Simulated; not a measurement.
# ThSb2 (UAs2 type): the equilibrium volume, part 2 of 2

At what volume is ThSb2 (UAs2 type) free of pressure?

DFT PBEsol, scalar-relativistic, plane waves, PAW. The steps go on from the part before.

## Step 6: Stepping to 28.581 Å³/atom, shape and atoms relaxed (PBEsol, 4×4×2 mesh)

input.yaml

```yaml
crystal:
  lattice:
    - [4.3401567157, 0.0, 0.0]
    - [0.0, 4.3401567157, 0.0]
    - [0.0, 0.0, 9.1036717974]
  atoms:
    - { symbol: Th, position: [0.5, 0.0, 0.2769267697] }
    - { symbol: Th, position: [0.0, 0.5, 0.7230732303] }
    - { symbol: Sb, position: [0.5, 0.0, 0.6322888793] }
    - { symbol: Sb, position: [0.0, 0.5, 0.3677111207] }
    - { symbol: Sb, position: [0.0, 0.0, 0.0] }
    - { symbol: Sb, position: [0.5, 0.5, 0.0] }
basis:
  ecutwfc: 420
  ecutrho_ratio: 4
kpoints:
  mp_grid: { grid: [4, 4, 2] }
hamiltonian:
  xc: pbesol
scf:
  occupations: { method: gaussian, width: 0.05 }
output:
  forces: true
  stress: true
  eigenvalues: true
relax:
  f_tol: 0.01
  max_steps: 40
  cell: { stress_tol: 0.1, fix: [volume] }
```

Launch:

```console
> dft run input.yaml --threads 4 --pin off --max-ram 8192MiB --backend cpu --events-out ev --progress --plain --runs-dir out
```

What it wrote, shortened:

```text
Warning: RAYON_NUM_THREADS=4 ignored (pool sized by the plan → 4); use --threads N
[...]
Pseudopotentials: kind: paw
Pseudopotential: Th, paw, valence charge 12, recommended cutoff 420 eV (normal), Th.paw
Pseudopotential: Sb, paw, valence charge 15, recommended cutoff 420 eV (normal), Sb.paw
Functional definition: PBEsol
[...]
Crystal: 6 atoms, lattice volume = 171.486 Å³
Basis set: ecut = 420 eV, 3367 PW (Γ), exchange–correlation on 60×60×128 points (8 copies of the dense FFT grid, shifted against one another)
Bands: 51, of which v1, the nominal top of the filled ones, is band 42 counted from 1 (41 counted from 0)
Symmetry: 16 space group operations
Space group: P4/nmm (ITA 129), of the structure as read, at distance tolerance 5.6e-5 Å
k-points: 12 of 32
[...]
SCF iter   1: F=—  HF=-51749.440341 eV  |F-HF|=—  |Δ(HF+E_count)|=         —  Δρ=5.90e-3  dr2=3.16e-2  ethr=1.77e-3  ⟨swp⟩=6.9  Hψ=2400  notcnv=0
[...]
  atom   5  Sb     0.00000000     0.00000000     0.00000000
  atom   6  Sb     0.00000000     0.00000000     0.00000000
[...]
--- Stress (GPa, compression-positive) ---
        0.069044       0.000000       0.000000
        0.000000       0.069044       0.000000
        0.000000       0.000000      -0.080515
  P = ⅓ Tr σ = 0.0192 GPa (0.192 kbar)
--- Band table (eV; the first three rows and the last of 12) ---
[...]
--- Relaxed structure (1 steps of the walk, 1 accepted, 1 SCFs on fresh bases) ---
  F+E_penalty+E_count = -51749.44240227 eV   max|allowed force component| = 8.185e-3 eV/Å   (the final SCF, on the basis selected at the relaxed cell)
  cell:  # Å, volume = 171.4855 Å³
    - [4.3401567157, 0.0, 0.0]
    - [0.0, 4.3401567157, 0.0]
    - [0.0, 0.0, 9.1036717974]
  atoms:
    - { symbol: Th, position: [0.5, 0.0, 0.2769267697] }
    - { symbol: Th, position: [0.0, 0.5, 0.7230732303] }
    - { symbol: Sb, position: [0.5, 0.0, 0.6322888793] }
    - { symbol: Sb, position: [0.0, 0.5, 0.36771112069999995] }
    - { symbol: Sb, position: [0.0, 0.0, 0.0] }
    - { symbol: Sb, position: [0.5, 0.5, 0.0] }
```

Wall time 5.6 s (4 threads of Arm Neoverse V1, shared host); peak memory 0.57 GiB.

How the relaxation went:

| step | energy from step 1 (meV/atom) | largest force component (eV/Å) | pressure (GPa) | volume (Å³/atom) |
| --- | --- | --- | --- | --- |
| 1 | 0.0 | 0.008 | 0.02 | 28.581 |
| 2 | 0.0 | 0.008 | 0.02 | 28.581 |

Step 1 is the start. Step 2 repeats the geometry before it on a plane-wave basis chosen anew for the final cell, which leaves the energy as it was.

This gives: volume 28.581 Å³/atom, pressure 0.02 GPa, metallic.

## Step 7: The same volume on a finer mesh, shape and atoms relaxed

Edit input.yaml of step 6 so:

```diff
@@ -16,3 +16,3 @@
 kpoints:
-  mp_grid: { grid: [4, 4, 2] }
+  mp_grid: { grid: [8, 8, 4] }
 hamiltonian:
```

Launch:

```console
> dft run input.yaml --threads 4 --pin off --max-ram 8192MiB --backend cpu --events-out ev --progress --plain --runs-dir out
```

What it wrote, shortened:

```text
Warning: RAYON_NUM_THREADS=4 ignored (pool sized by the plan → 4); use --threads N
[...]
Pseudopotentials: kind: paw
Pseudopotential: Th, paw, valence charge 12, recommended cutoff 420 eV (normal), Th.paw
Pseudopotential: Sb, paw, valence charge 15, recommended cutoff 420 eV (normal), Sb.paw
Functional definition: PBEsol
[...]
Crystal: 6 atoms, lattice volume = 171.486 Å³
Basis set: ecut = 420 eV, 3367 PW (Γ), exchange–correlation on 60×60×128 points (8 copies of the dense FFT grid, shifted against one another)
Bands: 51, of which v1, the nominal top of the filled ones, is band 42 counted from 1 (41 counted from 0)
Symmetry: 16 space group operations
Space group: P4/nmm (ITA 129), of the structure as read, at distance tolerance 5.6e-5 Å
k-points: 45 of 256
[...]
        0.000000      -0.073532       0.000000
        0.000000       0.000000      -0.111123
  P = ⅓ Tr σ = -0.0861 GPa (-0.861 kbar)
--- Band table (eV; the first three rows and the last of 45) ---
[...]
--- Relaxed structure (4 steps of the walk, 4 accepted, 1 SCFs on fresh bases) ---
  F+E_penalty+E_count = -51749.39380930 eV   max|allowed force component| = 3.483e-3 eV/Å   (the final SCF, on the basis selected at the relaxed cell)
  cell:  # Å, volume = 171.4855 Å³
    - [4.372363803493646, -3.761347288114728e-35, 0.0]
    - [-3.761347288114728e-35, 4.372363803493646, 0.0]
    - [0.0, 0.0, 8.970049392854161]
  atoms:
    - { symbol: Th, position: [0.5, 3.177873047707146e-37, 0.2765372920740898] }
    - { symbol: Th, position: [-1.3867082389994787e-36, 0.5, 0.7234627079259102] }
    - { symbol: Sb, position: [0.5, -1.242259464103699e-36, 0.6377595380761047] }
    - { symbol: Sb, position: [-1.248037415099532e-35, 0.5, 0.36224046192389503] }
    - { symbol: Sb, position: [1.1093665911995838e-35, 1.8778340736451286e-36, -1.270347111643634e-19] }
    - { symbol: Sb, position: [0.5, 0.5, -1.2703471116436342e-19] }
```

It took 41 s on 4 threads of Arm Neoverse V1, shared host; peak memory 0.74 GiB.

Step by step:

| step | energy from step 1 (meV/atom) | largest force component (eV/Å) | pressure (GPa) | volume (Å³/atom) |
| --- | --- | --- | --- | --- |
| 1 | 0.0 | 0.165 | 0.10 | 28.581 |
| 2 | -0.9 | 0.321 | -0.02 | 28.581 |
| 3 | -2.8 | 0.014 | -0.06 | 28.581 |
| 4 | -2.8 | 0.003 | -0.09 | 28.581 |
| 5 | -2.8 | 0.003 | -0.09 | 28.581 |

Step 1 is the start. Step 5 repeats the geometry before it on a plane-wave basis chosen anew for the final cell, which leaves the energy as it was. The run keeps the 16 symmetry operations that it found, so it can't reach a distortion that breaks them.

In short: volume 28.581 Å³/atom, pressure -0.09 GPa, metallic.

## Step 8: Stepping to 28.467 Å³/atom, shape and atoms relaxed

input.yaml

```yaml
crystal:
  lattice:
    - [4.3665261947, 0.0, 0.0]
    - [0.0, 4.3665261947, 0.0]
    - [0.0, 0.0, 8.9580733447]
  atoms:
    - { symbol: Th, position: [0.5, 0.0, 0.2765372921] }
    - { symbol: Th, position: [0.0, 0.5, 0.7234627079] }
    - { symbol: Sb, position: [0.5, 0.0, 0.6377595381] }
    - { symbol: Sb, position: [0.0, 0.5, 0.3622404619] }
    - { symbol: Sb, position: [0.0, 0.0, 0.0] }
    - { symbol: Sb, position: [0.5, 0.5, 0.0] }
basis:
  ecutwfc: 420
  ecutrho_ratio: 4
kpoints:
  mp_grid: { grid: [8, 8, 4] }
hamiltonian:
  xc: pbesol
scf:
  occupations: { method: gaussian, width: 0.05 }
output:
  forces: true
  stress: true
  eigenvalues: true
relax:
  f_tol: 0.01
  max_steps: 40
  cell: { stress_tol: 0.1, fix: [volume] }
```

Launch:

```console
> dft run input.yaml --threads 4 --pin off --max-ram 8192MiB --backend cpu --events-out ev --progress --plain --runs-dir out
```

What it wrote, shortened:

```text
Warning: RAYON_NUM_THREADS=4 ignored (pool sized by the plan → 4); use --threads N
[...]
Pseudopotentials: kind: paw
Pseudopotential: Th, paw, valence charge 12, recommended cutoff 420 eV (normal), Th.paw
Pseudopotential: Sb, paw, valence charge 15, recommended cutoff 420 eV (normal), Sb.paw
Functional definition: PBEsol
[...]
Crystal: 6 atoms, lattice volume = 170.800 Å³
Basis set: ecut = 420 eV, 3357 PW (Γ), exchange–correlation on 60×60×120 points (8 copies of the dense FFT grid, shifted against one another)
Bands: 51, of which v1, the nominal top of the filled ones, is band 42 counted from 1 (41 counted from 0)
Symmetry: 16 space group operations
Space group: P4/nmm (ITA 129), of the structure as read, at distance tolerance 5.5e-5 Å
k-points: 45 of 256
[...]
  atom   5  Sb     0.00000000     0.00000000     0.00000000
  atom   6  Sb    -0.00000000     0.00000000    -0.00000000
[...]
--- Stress (GPa, compression-positive) ---
        0.275076      -0.000000      -0.000000
       -0.000000       0.275076      -0.000000
       -0.000000      -0.000000       0.181242
  P = ⅓ Tr σ = 0.2438 GPa (2.438 kbar)
--- Band table (eV; the first three rows and the last of 45) ---
[...]
--- Relaxed structure (1 steps of the walk, 1 accepted, 1 SCFs on fresh bases) ---
  F+E_penalty+E_count = -51749.39346988 eV   max|allowed force component| = 6.882e-3 eV/Å   (the final SCF, on the basis selected at the relaxed cell)
  cell:  # Å, volume = 170.7996 Å³
    - [4.3665261947, 0.0, 0.0]
    - [0.0, 4.3665261947, 0.0]
    - [0.0, 0.0, 8.9580733447]
  atoms:
    - { symbol: Th, position: [0.5, 0.0, 0.27653729210000005] }
    - { symbol: Th, position: [0.0, 0.5, 0.7234627079000001] }
    - { symbol: Sb, position: [0.5, 0.0, 0.6377595381000001] }
    - { symbol: Sb, position: [0.0, 0.5, 0.36224046190000003] }
    - { symbol: Sb, position: [0.0, 0.0, 0.0] }
    - { symbol: Sb, position: [0.5, 0.5, 0.0] }
```

It took 16 s on 4 threads of Arm Neoverse V1, shared host; peak memory 0.72 GiB.

The steps of the relaxation:

| step | energy from step 1 (meV/atom) | largest force component (eV/Å) | pressure (GPa) | volume (Å³/atom) |
| --- | --- | --- | --- | --- |
| 1 | 0.0 | 0.007 | 0.24 | 28.467 |
| 2 | 0.0 | 0.007 | 0.24 | 28.467 |

Step 1 is the start. Step 2 repeats the geometry before it on a plane-wave basis chosen anew for the final cell, which leaves the energy as it was.

Read off: volume 28.467 Å³/atom, pressure 0.24 GPa, a metal on this mesh.

## Step 9: Next volume: 28.551 Å³/atom, shape and atoms relaxed

Edit input.yaml of step 8 so:

```diff
@@ -2,5 +2,5 @@
   lattice:
-    - [4.3665261947, 0.0, 0.0]
-    - [0.0, 4.3665261947, 0.0]
-    - [0.0, 0.0, 8.9580733447]
+    - [4.3708298065, 0.0, 0.0]
+    - [0.0, 4.3708298065, 0.0]
+    - [0.0, 0.0, 8.9669023471]
   atoms:
```

Launch:

```console
> dft run input.yaml --threads 4 --pin off --max-ram 8192MiB --backend cpu --events-out ev --progress --plain --runs-dir out
```

What it wrote, shortened:

```text
Warning: RAYON_NUM_THREADS=4 ignored (pool sized by the plan → 4); use --threads N
[...]
Pseudopotentials: kind: paw
Pseudopotential: Th, paw, valence charge 12, recommended cutoff 420 eV (normal), Th.paw
Pseudopotential: Sb, paw, valence charge 15, recommended cutoff 420 eV (normal), Sb.paw
Functional definition: PBEsol
[...]
Crystal: 6 atoms, lattice volume = 171.305 Å³
Basis set: ecut = 420 eV, 3373 PW (Γ), exchange–correlation on 60×60×120 points (8 copies of the dense FFT grid, shifted against one another)
Bands: 51, of which v1, the nominal top of the filled ones, is band 42 counted from 1 (41 counted from 0)
Symmetry: 16 space group operations
Space group: P4/nmm (ITA 129), of the structure as read, at distance tolerance 5.6e-5 Å
k-points: 45 of 256
[...]
  atom   5  Sb     0.00000000     0.00000000     0.00000000
  atom   6  Sb    -0.00000000     0.00000000     0.00000000
[...]
--- Stress (GPa, compression-positive) ---
        0.017445      -0.000000      -0.000000
       -0.000000       0.017445      -0.000000
       -0.000000      -0.000000      -0.034765
  P = ⅓ Tr σ = 0.0000 GPa (0.000 kbar)
--- Band table (eV; the first three rows and the last of 45) ---
[...]
--- Relaxed structure (1 steps of the walk, 1 accepted, 1 SCFs on fresh bases) ---
  F+E_penalty+E_count = -51749.39385412 eV   max|allowed force component| = 4.361e-3 eV/Å   (the final SCF, on the basis selected at the relaxed cell)
  cell:  # Å, volume = 171.3051 Å³
    - [4.3708298065, 0.0, 0.0]
    - [0.0, 4.3708298065, 0.0]
    - [0.0, 0.0, 8.9669023471]
  atoms:
    - { symbol: Th, position: [0.5, 0.0, 0.27653729210000005] }
    - { symbol: Th, position: [0.0, 0.5, 0.7234627079000001] }
    - { symbol: Sb, position: [0.5, 0.0, 0.6377595381000001] }
    - { symbol: Sb, position: [0.0, 0.5, 0.36224046190000003] }
    - { symbol: Sb, position: [0.0, 0.0, 0.0] }
    - { symbol: Sb, position: [0.5, 0.5, 0.0] }
```

Wall time 16 s (4 threads of Arm Neoverse V1, shared host); peak memory 0.73 GiB.

How the relaxation went:

| step | energy from step 1 (meV/atom) | largest force component (eV/Å) | pressure (GPa) | volume (Å³/atom) |
| --- | --- | --- | --- | --- |
| 1 | 0.0 | 0.004 | 0.00 | 28.551 |
| 2 | 0.0 | 0.004 | 0.00 | 28.551 |

Step 1 is the start. Step 2 repeats the geometry before it on a plane-wave basis chosen anew for the final cell, which leaves the energy as it was. The run keeps the 16 symmetry operations that it found, so it can't reach a distortion that breaks them.

In short: volume 28.551 Å³/atom, pressure 0.00 GPa, no gap.

## Step 10: The volume search in one table

| step | level | mesh | relaxed | volume (Å³/atom) | pressure (GPa) |
| --- | --- | --- | --- | --- | --- |
| 2 | PBEsol | 4×4×2 | nothing | 31.885 | 1.98 |
| 3 | PBEsol | 4×4×2 | shape, atoms | 31.885 | -7.04 |
| 4 | PBEsol | 4×4×2 | shape, atoms | 30.389 | -4.33 |
| 5 | PBEsol | 4×4×2 | shape, atoms | 28.869 | -0.79 |
| 6 | PBEsol | 4×4×2 | shape, atoms | 28.581 | 0.02 |
| 7 | PBEsol | 8×8×4 | shape, atoms | 28.581 | -0.09 |
| 8 | PBEsol | 8×8×4 | shape, atoms | 28.467 | 0.24 |
| 9 | PBEsol | 8×8×4 | shape, atoms | 28.551 | 0.00 |

How the cell compares, before and after:

| cell as typed | before | after | change |
| --- | --- | --- | --- |
| a (Å) | 4.770 | 4.371 | -8.4 % |
| b (Å) | 4.770 | 4.371 | -8.4 % |
| c (Å) | 8.409 | 8.967 | +6.6 % |
| volume (Å³/atom) | 31.885 | 28.551 | -10.5 % |
| shortest distance (Å) | 2.947 | 3.091 | +4.9 % |
| space group | P4/nmm | P4/nmm | same |

## Step 11: Outcome

The summary covers parts 1 to 2. Changes of volume or cell count from the first structure of part 1.

```
         quantity                                                                      value
           volume                                                             28.551 Å³/atom
         pressure                                                                   0.00 GPa
conventional cell  a = 4.371 Å, b = 4.371 Å, c = 8.967 Å, α = 90.00°, β = 90.00°, γ = 90.00°
  gap on the mesh                                                               none (metal)
```

What this shows: Over the 8 runs shown the cell moved from 31.89 to 28.55 Å³/atom, a change of -10.5 %, where the pressure is zero within 0.01 GPa. Relaxing shape and atoms at fixed volume gained 616 meV/atom in step 3. Spin–orbit coupling is left out, though the cell holds Th; in elements this heavy it can shift levels and gaps by tenths of an eV.
